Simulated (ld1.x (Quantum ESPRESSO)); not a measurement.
# A TM potential for copper, from input to tests

Do these settings give a usable potential? It is generated, then checked for transferability, scattering, ghosts and hardness.

Method: ld1.x (Quantum ESPRESSO) 7.5, PBEsol, scalar-relativistic.

## Step 1: Settings

Typed settings, in words:

- element: copper (Cu, Z = 29)
- type: norm-conserving Troullier–Martins (Kleinman–Bylander form)
- frozen core: [Ar]
- valence charge: 11
- reference configuration: 3d10 4s1 4p0
- partial waves: 4s (bound): rc 1.95 bohr; 3d (bound): rc 0.90 bohr; 4p (bound, empty): rc 2.35 bohr
- local potential: the p channel
- core correction: Bessel-smoothed model core, default radius (core density twice the valence density)

An earlier all-electron run gives the scale for the radii.

All-electron outer shells of the reference configuration (PBEsol, scalar-relativistic, ld1.x):

```tsv
shell	level (eV)	outermost node (bohr)	outermost maximum (bohr)
3s	-114.40	0.29	0.61
3p	-72.00	0.26	0.62
3d	-5.06	–	0.60
4s	-4.61	0.89	2.27
4p	-0.64	0.98	3.56
```

## Step 2: The generation run

Input file Cu.in:

```
 &input
   title='Cu', zed=29., rel=1, dft='PBESOL', iswitch=3,
   config='[Ar] 3d10 4s1 4p0',
   nld=3, rlderiv=2.55, eminld=-2.0, emaxld=5.0, deld=0.02
 /
 &inputp
   pseudotype=2, tm=.true., lloc=1,
   nlcc=.true., new_core_ps=.true.,
   file_pseudopw='Cu.UPF', file_wfcaegen='ae.wfc', file_wfcncgen='nc.wfc', file_beta='beta', file_chi='chi'
 /
3
4S  1  0   1.00   0.00  1.95  1.95  0.0
3D  3  2  10.00   0.00  0.90  0.90  0.0
4P  2  1   0.00   0.00  2.35  2.35  0.0
 &test
   configts(1)='3d10 4s1 4p0'
 /
```

Command:

```bash
ld1.x < Cu.in > Cu.out
```

Output in Cu.out (without the banner and most projector matrices):

```text
     Program LD1 v.7.5
     --------------------------- All-electron run ----------------------------

     Cu
     scalar relativistic calculation

     atomic number is 29.00
     dft =PBESOL   lsd =0 sic =0 latt =0  beta=0.20 tr2=1.0E-14
     Exchange-correlation= PBESOL
                           (   1   4  10   8   0   0   0)
     mesh =1199 r(mesh) = 100.25372 a.u. xmin = -7.00 dx = 0.01250
     1 Ry =  13.60569312 eV, c = 137.03599908

     n l     nl                  e(Ry)          e(Ha)          e(eV)
     1 0     1S 1( 2.00)      -649.9468      -324.9734     -8842.9766
     2 0     2S 1( 2.00)       -78.0149       -39.0075     -1061.4470
     2 1     2P 1( 6.00)       -67.3559       -33.6780      -916.4237
     3 0     3S 1( 2.00)        -8.4085        -4.2043      -114.4036
     3 1     3P 1( 6.00)        -5.2918        -2.6459       -71.9983
     3 2     3D 1(10.00)        -0.3718        -0.1859        -5.0588
     4 0     4S 1( 1.00)        -0.3387        -0.1693        -4.6077
     4 1     4P 1( 0.00)        -0.0467        -0.0234        -0.6357

     final scf error:  5.4E-16 reached in  26 iterations

     Etot =   -3306.982469 Ry,   -1653.491235 Ha,  -44993.788637 eV

     Ekin =    3355.815935 Ry,    1677.907968 Ha,   45658.201794 eV
     Encl =   -7965.901212 Ry,   -3982.950606 Ha, -108381.607342 eV
     Eh   =    1435.403959 Ry,     717.701980 Ha,   19529.665780 eV
     Exc  =    -132.301152 Ry,     -66.150576 Ha,   -1800.048868 eV

     normalization and overlap integrals

     s(1S/1S) =  1.000000  <r> =   0.0522  <r2> =    0.0037  r(max) =   0.0341
     s(2S/2S) =  1.000000  <r> =   0.2354  <r2> =    0.0654  r(max) =   0.1960
     s(2P/2P) =  1.000000  <r> =   0.2065  <r2> =    0.0523  r(max) =   0.1585
     s(3S/3S) =  1.000000  <r> =   0.7125  <r2> =    0.5874  r(max) =   0.6112
     s(3P/3P) =  1.000000  <r> =   0.7499  <r2> =    0.6661  r(max) =   0.6189
     s(3D/3D) =  1.000000  <r> =   1.0471  <r2> =    1.5726  r(max) =   0.6036
     s(4S/4S) =  1.000000  <r> =   2.9162  <r2> =   10.0616  r(max) =   2.2710
     s(4P/4P) =  1.000000  <r> =   5.1813  <r2> =   33.7497  r(max) =   3.5616

     ------------------------ End of All-electron run ------------------------

     --------------------- Generating NC pseudopotential ---------------------

      Generating local pot.: lloc=1, matching radius rcloc =   2.3500

      Computing core charge for nlcc:

       r > 0.36 : true rho core
      Core charge pseudized with two Bessel functions
      Integrated core pseudo-charge :  13.67

      Wfc   4S  rcut= 1.930  Using Troullier-Martins method

      Wfc   3D  rcut= 0.889  Using Troullier-Martins method

     ------------------- End of pseudopotential generation -------------------

     [... the all-electron block is printed once more ...]


     Computing logarithmic derivative in   2.55736
     Computing logarithmic derivative in   2.55736
     Computing the partial wave expansion
     R is outside the sphere for l=    0 j= 0.00
       no projector for channel:   1
     R is outside the sphere for l=    2 j= 0.00

     ---------------------- Testing the pseudopotential ----------------------

     Cu
     scalar relativistic calculation

     atomic number is 29.00   valence charge is 11.00
     dft =PBESOL   lsd =0 sic =0 latt =0  beta=0.20 tr2=1.0E-14
     mesh =1199 r(mesh) = 100.25372 xmin = -7.00 dx = 0.01250

     n l     nl             e AE (Ry)        e PS (Ry)    De AE-PS (Ry)
     3 2     3D   1(10.00)       -0.37181       -0.37180       -0.00001
     1 0     4S   1( 1.00)       -0.33866       -0.33866        0.00000
     2 1     4P   1( 0.00)       -0.04672       -0.04672        0.00000

     eps = 7.5E-15  iter =  8

     Etot =   -3306.982469 Ry,   -1653.491235 Ha,  -44993.788637 eV
     Etotps =  -147.472397 Ry,     -73.736199 Ha,   -2006.464182 eV

     Ekin =     168.749183 Ry,      84.374591 Ha,    2295.949597 eV
     Encl =    -176.455345 Ry,     -88.227672 Ha,   -2400.797271 eV
     Ehrt =      99.807840 Ry,      49.903920 Ha,    1357.954847 eV
     Ecxc =     -69.564998 Ry,     -34.782499 Ha,    -946.480022 eV
     (Ecc =     -46.021044 Ry,     -23.010522 Ha,    -626.148199 eV)
     Epseu=    -170.009077 Ry,     -85.004539 Ha,   -2313.091333 eV

     ---------------------- End of pseudopotential test ----------------------
```

It took 1.4 s on 1 thread of Neoverse-V1, shared host. This counts the later configuration tests of the new file too.

Partial waves on a coarse radial grid (AE all-electron, PS pseudo):

| r (bohr) | 4p AE | 4p PS | 3d AE | 3d PS |
| --- | --- | --- | --- | --- |
| 0.118 | 0.0768 | 0.0013 | 0.1466 | 0.0571 |
| 0.235 | 0.0163 | 0.0051 | 0.4891 | 0.3446 |
| 0.353 | -0.0748 | 0.0116 | 0.7722 | 0.7428 |
| 0.470 | -0.1239 | 0.0207 | 0.9241 | 0.9754 |
| 0.588 | -0.1286 | 0.0325 | 0.9708 | 1.0074 |
| 0.705 | -0.1035 | 0.0468 | 0.9520 | 0.9592 |
| 0.822 | -0.0626 | 0.0639 | 0.9000 | 0.9000 |
| 0.940 | -0.0147 | 0.0838 | 0.8333 | 0.8333 |
| 1.058 | 0.0345 | 0.1062 | 0.7633 | 0.7633 |
| 1.175 | 0.0816 | 0.1307 | 0.6957 | 0.6957 |
| 1.292 | 0.1258 | 0.1570 | 0.6325 | 0.6325 |
| 1.410 | 0.1666 | 0.1849 | 0.5741 | 0.5741 |
| 1.528 | 0.2037 | 0.2133 | 0.5212 | 0.5212 |
| 1.645 | 0.2367 | 0.2412 | 0.4739 | 0.4739 |
| 1.763 | 0.2666 | 0.2683 | 0.4311 | 0.4311 |
| 1.880 | 0.2930 | 0.2935 | 0.3930 | 0.3930 |
| 1.998 | 0.3166 | 0.3167 | 0.3584 | 0.3584 |
| 2.115 | 0.3372 | 0.3372 | 0.3276 | 0.3276 |
| 2.232 | 0.3553 | 0.3553 | 0.2997 | 0.2997 |
| 2.350 | 0.3713 | 0.3713 | 0.2744 | 0.2744 |
| 2.468 | 0.3850 | 0.3850 | 0.2515 | 0.2515 |
| 2.585 | 0.3967 | 0.3967 | 0.2308 | 0.2308 |
| 2.702 | 0.4066 | 0.4066 | 0.2121 | 0.2121 |
| 2.820 | 0.4148 | 0.4148 | 0.1948 | 0.1948 |
| 2.938 | 0.4216 | 0.4216 | 0.1791 | 0.1791 |
| 3.055 | 0.4269 | 0.4269 | 0.1649 | 0.1649 |

## Step 3: Transferability test

Input file Cu.test.in:

```
 &input
   title='Cu', zed=29., rel=1, dft='PBESOL', iswitch=2,
   config='[Ar] 3d10 4s1 4p0'
 /
 &test
   file_pseudo='Cu.UPF', nconf=8,
   configts(1)='3d10 4s1 4p0',
   configts(2)='3d10 4s0 4p0',
   configts(3)='3d9 4s0 4p0',
   configts(4)='3d8 4s0 4p0',
   configts(5)='3d10 4s0 4p1',
   configts(6)='3d9 4s2 4p0',
   configts(7)='3d9 4s1 4p1',
   configts(8)='3d9 4s1 4p0'
 /
```

Command:

```bash
ld1.x < Cu.test.in > Cu.test.out
```

Cu.test.out, the pseudopotential blocks, each with the warnings that came before it:

```text
     ---------------------- Testing the pseudopotential ----------------------

     Cu
     scalar relativistic calculation

     atomic number is 29.00   valence charge is 11.00
     dft =PBESOL   lsd =0 sic =0 latt =0  beta=0.20 tr2=1.0E-14
     mesh =1199 r(mesh) = 100.25372 xmin = -7.00 dx = 0.01250

     n l     nl             e AE (Ry)        e PS (Ry)    De AE-PS (Ry)
     3 2     3D   1(10.00)       -0.37181       -0.37180       -0.00001
     1 0     4S   1( 1.00)       -0.33866       -0.33866        0.00000
     2 1     4P   1( 0.00)       -0.04672       -0.04672        0.00000

     eps = 4.9E-15  iter =  9

     Etot =   -3306.982469 Ry,   -1653.491235 Ha,  -44993.788637 eV
     Etotps =  -147.472398 Ry,     -73.736199 Ha,   -2006.464192 eV

     Ekin =     168.749181 Ry,      84.374591 Ha,    2295.949577 eV
     Encl =    -176.455345 Ry,     -88.227672 Ha,   -2400.797274 eV
     Ehrt =      99.807840 Ry,      49.903920 Ha,    1357.954849 eV
     Ecxc =     -69.564998 Ry,     -34.782499 Ha,    -946.480021 eV
     (Ecc =     -46.021044 Ry,     -23.010522 Ha,    -626.148199 eV)
     Epseu=    -170.009077 Ry,     -85.004538 Ha,   -2313.091323 eV

     ---------------------- End of pseudopotential test ----------------------

     ---------------------- Testing the pseudopotential ----------------------

     Cu
     [...]
     n l     nl             e AE (Ry)        e PS (Ry)    De AE-PS (Ry)
     3 2     3D   1(10.00)       -1.00265       -0.99698       -0.00567  !
     1 0     4S   1( 0.00)       -0.86543       -0.86888        0.00345
     2 1     4P   1( 0.00)       -0.46986       -0.47270        0.00285

     eps = 5.5E-16  iter =  9

     Etot =   -3306.386894 Ry,   -1653.193447 Ha,  -44985.685430 eV
     Etotps =  -146.875066 Ry,     -73.437533 Ha,   -1998.337077 eV
     dEtot_ae =       0.595575 Ry
     dEtot_ps =       0.597332 Ry,   Delta E=      -0.001757 Ry

     [...]
     ---------------------- End of pseudopotential test ----------------------

     ---------------------- Testing the pseudopotential ----------------------

     Cu
     [...]
     n l     nl             e AE (Ry)        e PS (Ry)    De AE-PS (Ry)
     3 2     3D   1( 9.00)       -2.17590       -2.22899        0.05309  !
     1 0     4S   1( 0.00)       -1.62772       -1.61781       -0.00992  !
     2 1     4P   1( 0.00)       -1.11166       -1.11302        0.00136

     eps = 6.5E-15  iter =  7

     Etot =   -3304.820424 Ry,   -1652.410212 Ha,  -44964.372515 eV
     Etotps =  -145.289913 Ry,     -72.644956 Ha,   -1976.769969 eV
     dEtot_ae =       2.162045 Ry
     dEtot_ps =       2.182485 Ry,   Delta E=      -0.020440 Ry

     [...]
     ---------------------- End of pseudopotential test ----------------------

     Warning: n=1, l=0 expected 0 nodes, found 1
     Warning: n=3, l=2 expected 0 nodes, found 1
     ---------------------- Testing the pseudopotential ----------------------

     Cu
     [...]
     n l     nl             e AE (Ry)        e PS (Ry)    De AE-PS (Ry)
     3 2     3D   1( 8.00)       -3.59268       -3.75764        0.16496  !
     1 0     4S   1( 0.00)       -2.51736       -2.78241        0.26506  !
     2 1     4P   1( 0.00)       -1.89446       -1.90424        0.00978  !

     eps = 2.0E-17  iter =  9

     Etot =   -3301.954541 Ry,   -1650.977271 Ha,  -44925.380194 eV
     Etotps =  -142.318319 Ry,     -71.159160 Ha,   -1936.339374 eV
     dEtot_ae =       5.027928 Ry
     dEtot_ps =       5.154079 Ry,   Delta E=      -0.126151 Ry

     [...]
     ---------------------- End of pseudopotential test ----------------------

     ---------------------- Testing the pseudopotential ----------------------

     Cu
     [...]
     n l     nl             e AE (Ry)        e PS (Ry)    De AE-PS (Ry)
     3 2     3D   1(10.00)       -0.52760       -0.52458       -0.00302
     1 0     4S   1( 0.00)       -0.44536       -0.44642        0.00106
     2 1     4P   1( 1.00)       -0.12525       -0.12548        0.00022

     eps = 4.4E-15  iter = 14

     Etot =   -3306.675972 Ry,   -1653.337986 Ha,  -44989.618536 eV
     Etotps =  -147.165356 Ry,     -73.582678 Ha,   -2002.286666 eV
     dEtot_ae =       0.306497 Ry
     dEtot_ps =       0.307043 Ry,   Delta E=      -0.000546 Ry

     [...]
     ---------------------- End of pseudopotential test ----------------------

     ---------------------- Testing the pseudopotential ----------------------

     Cu
     [...]
     n l     nl             e AE (Ry)        e PS (Ry)    De AE-PS (Ry)
     3 2     3D   1( 9.00)       -0.70160       -0.76672        0.06511  !
     1 0     4S   1( 2.00)       -0.42860       -0.42664       -0.00196
     2 1     4P   1( 0.00)       -0.08340       -0.08284       -0.00056

     eps = 3.1E-15  iter = 17

     Etot =   -3306.836563 Ry,   -1653.418281 Ha,  -44991.803480 eV
     Etotps =  -147.298240 Ry,     -73.649120 Ha,   -2004.094646 eV
     dEtot_ae =       0.145906 Ry
     dEtot_ps =       0.174158 Ry,   Delta E=      -0.028252 Ry

     [...]
     ---------------------- End of pseudopotential test ----------------------

     ---------------------- Testing the pseudopotential ----------------------

     Cu
     [...]
     n l     nl             e AE (Ry)        e PS (Ry)    De AE-PS (Ry)
     3 2     3D   1( 9.00)       -0.85280       -0.91579        0.06299  !
     1 0     4S   1( 1.00)       -0.52567       -0.52280       -0.00287
     2 1     4P   1( 1.00)       -0.15459       -0.15397       -0.00062

     eps = 5.6E-15  iter = 15

     Etot =   -3306.478046 Ry,   -1653.239023 Ha,  -44986.925617 eV
     Etotps =  -146.941410 Ry,     -73.470705 Ha,   -1999.239731 eV
     dEtot_ae =       0.504423 Ry
     dEtot_ps =       0.530988 Ry,   Delta E=      -0.026565 Ry

     [...]
     ---------------------- End of pseudopotential test ----------------------

     ---------------------- Testing the pseudopotential ----------------------

     Cu
     [...]
     n l     nl             e AE (Ry)        e PS (Ry)    De AE-PS (Ry)
     3 2     3D   1( 9.00)       -1.38821       -1.45255        0.06434  !
     1 0     4S   1( 1.00)       -0.99845       -0.99537       -0.00308
     2 1     4P   1( 0.00)       -0.56024       -0.56044        0.00020

     eps = 1.6E-15  iter = 10

     Etot =   -3306.129453 Ry,   -1653.064727 Ha,  -44982.182763 eV
     Etotps =  -146.593393 Ry,     -73.296696 Ha,   -1994.504714 eV
     dEtot_ae =       0.853016 Ry
     dEtot_ps =       0.879005 Ry,   Delta E=      -0.025989 Ry

     [...]
     ---------------------- End of pseudopotential test ----------------------
```

Energies count from the reference configuration 3d10 4s1 4p0; the error is all-electron less pseudo. A star marks tests that logged a warning.

```csv
valence configuration,charge,ΔE all-electron (eV),error AE − PS (meV)
3d10 4s0 4p0,+1,8.103,-24
3d9 4s0 4p0,+2,29.416,-278
3d8 4s0 4p0 *,+3,68.408,-1716
3d10 4s0 4p1,0,4.170,-7.4
3d9 4s2 4p0,0,1.985,-384
3d9 4s1 4p1,0,6.863,-361
3d9 4s1 4p0,+1,11.606,-354
```

## Step 4: Scattering by logarithmic derivatives

Taken from the files of the generation run. The phase is arctan(r·u′/u) with u = r·R, unwrapped, with energies in Ry. A pole is an energy at which the radial function vanishes at the test radius. The pseudo phase is shifted by a multiple of π to meet the all-electron one at the reference energy. Levels narrower than the energy grid can be missing from the poles. The last column is the largest difference on the grid between −1 and +1 Ry.

```tsv
channel	radius (bohr)	reference (Ry)	poles AE	poles PS	window around the reference with phases within 0.05 rad (Ry)	largest difference near zero (rad)
s	2.56	-0.34	1.37	1.64	below 2.2	0.024
p	2.56	-0.05	2.44	2.32	below 3.7	0.008
d	2.56	-0.37	-0.26, 4.38	-0.26	below 0.6	0.085
```

Phases (rad) along the scan:

| E (Ry) | d AE | d PS | s AE | s PS |
| --- | --- | --- | --- | --- |
| -2.00 | 1.314 | 1.318 | 1.214 | 1.236 |
| -1.52 | 1.279 | 1.284 | 1.119 | 1.139 |
| -1.04 | 1.215 | 1.223 | 0.913 | 0.931 |
| -0.56 | 0.883 | 0.903 | 0.276 | 0.282 |
| -0.08 | -1.765 | -1.750 | -0.878 | -0.872 |
| 0.40 | -1.939 | -1.903 | -1.317 | -1.300 |
| 0.88 | -2.117 | -2.031 | -1.481 | -1.456 |
| 1.36 | -2.494 | -2.241 | -1.569 | -1.538 |
| 1.84 | -3.398 | -2.700 | -1.632 | -1.591 |
| 2.32 | -4.144 | -3.540 | -1.687 | -1.633 |
| 2.80 | -4.430 | -4.123 | -1.744 | -1.668 |
| 3.28 | -4.563 | -4.376 | -1.816 | -1.703 |
| 3.76 | -4.642 | -4.504 | -1.927 | -1.741 |
| 4.24 | -4.698 | -4.580 | -2.142 | -1.785 |
| 4.72 | -4.744 | -4.633 | -2.704 | -1.843 |

## Step 5: Cutoff and ghost test in a Bessel basis

This step uses the generator's waves and projectors in a separate script. Basis: spherical Bessel functions vanishing at 20 bohr, q² up to the cutoff; potential fixed at the reference.

All-electron valence levels (Ry): 4s -0.3387, 3d -0.3718, 4p -0.0467. The lowest levels of each channel (Ry) by cutoff; the last column sums, over occupied levels, occupation times the distance from the level at 400 Ry. A positive value at high cutoff is not a bound level.

| cutoff (Ry) | s #1 | s #2 | d #1 | p #1 | f #1 | Σ f·Δε (mRy) |
| --- | --- | --- | --- | --- | --- | --- |
| 8 | -2.0587 | -0.3303 | 0.0648 | -0.0461 | 0.1127 | 4373.2 |
| 15 | -2.8135 | -0.3363 | 0.0648 | -0.0466 | 0.1127 | 4367.2 |
| 25 | -3.0679 | -0.3380 | 0.0648 | -0.0466 | 0.1127 | 4365.4 |
| 40 | -3.2783 | -0.3386 | 0.0648 | -0.0466 | 0.1127 | 4364.7 |
| 55 | -3.3009 | -0.3387 | 0.0647 | -0.0466 | 0.1127 | 4364.2 |
| 90 | -3.3072 | -0.3387 | 0.0644 | -0.0466 | 0.1127 | 4361.4 |
| 120 | -3.3074 | -0.3387 | 0.0606 | -0.0466 | 0.1127 | 4322.6 |
| 180 | -3.3075 | -0.3387 | -0.3185 | -0.0466 | 0.1127 | 531.7 |
| 260 | -3.3075 | -0.3387 | -0.3711 | -0.0466 | 0.1127 | 5.5 |
| 400 | -3.3075 | -0.3387 | -0.3717 | -0.0466 | 0.1127 | 0.0 |

The sum stays within 10 mRy from 260 Ry and within 1 mRy only somewhere over 300 Ry. The sum leaves out empty levels, which can need more. Ghost test: ghost state, bound below the all-electron valence or empty levels of the same l: s at -45.0 eV.

## Step 6: What came out

| quantity | value |
| --- | --- |
| cutoffs for 10 and 1 mRy, occupied levels | 260 Ry and over 300 Ry |
| bound ghosts | s at -45.00 eV |
| largest test error (AE − PS) | -1716 meV, for 3d8 4s0 4p0 (this test logged a warning) |
| largest phase difference near zero energy, channels read | 0.085 rad |

In words: It has a bound ghost (s), a state that the atom doesn't have, and that rules the file out. The worst unpolarised test, 3d8 4s0 4p0, is off by 1716 meV on 68.4 eV; by total energies transferability rates as poor. That test lies far up in energy; among those under 40 eV, nearer to bonding, the largest error is 384 meV. It counts as very hard, with 260 Ry needed at the looser tolerance. The tighter tolerance needs over 300 Ry, and converged work needs a cutoff nearer that. The slowest occupied level is 3d: taken alone it needs 260 Ry to come within 1 mRy, against 25 Ry for 4s. Of the channels read, d scatters worst near zero energy, by up to 0.09 rad.
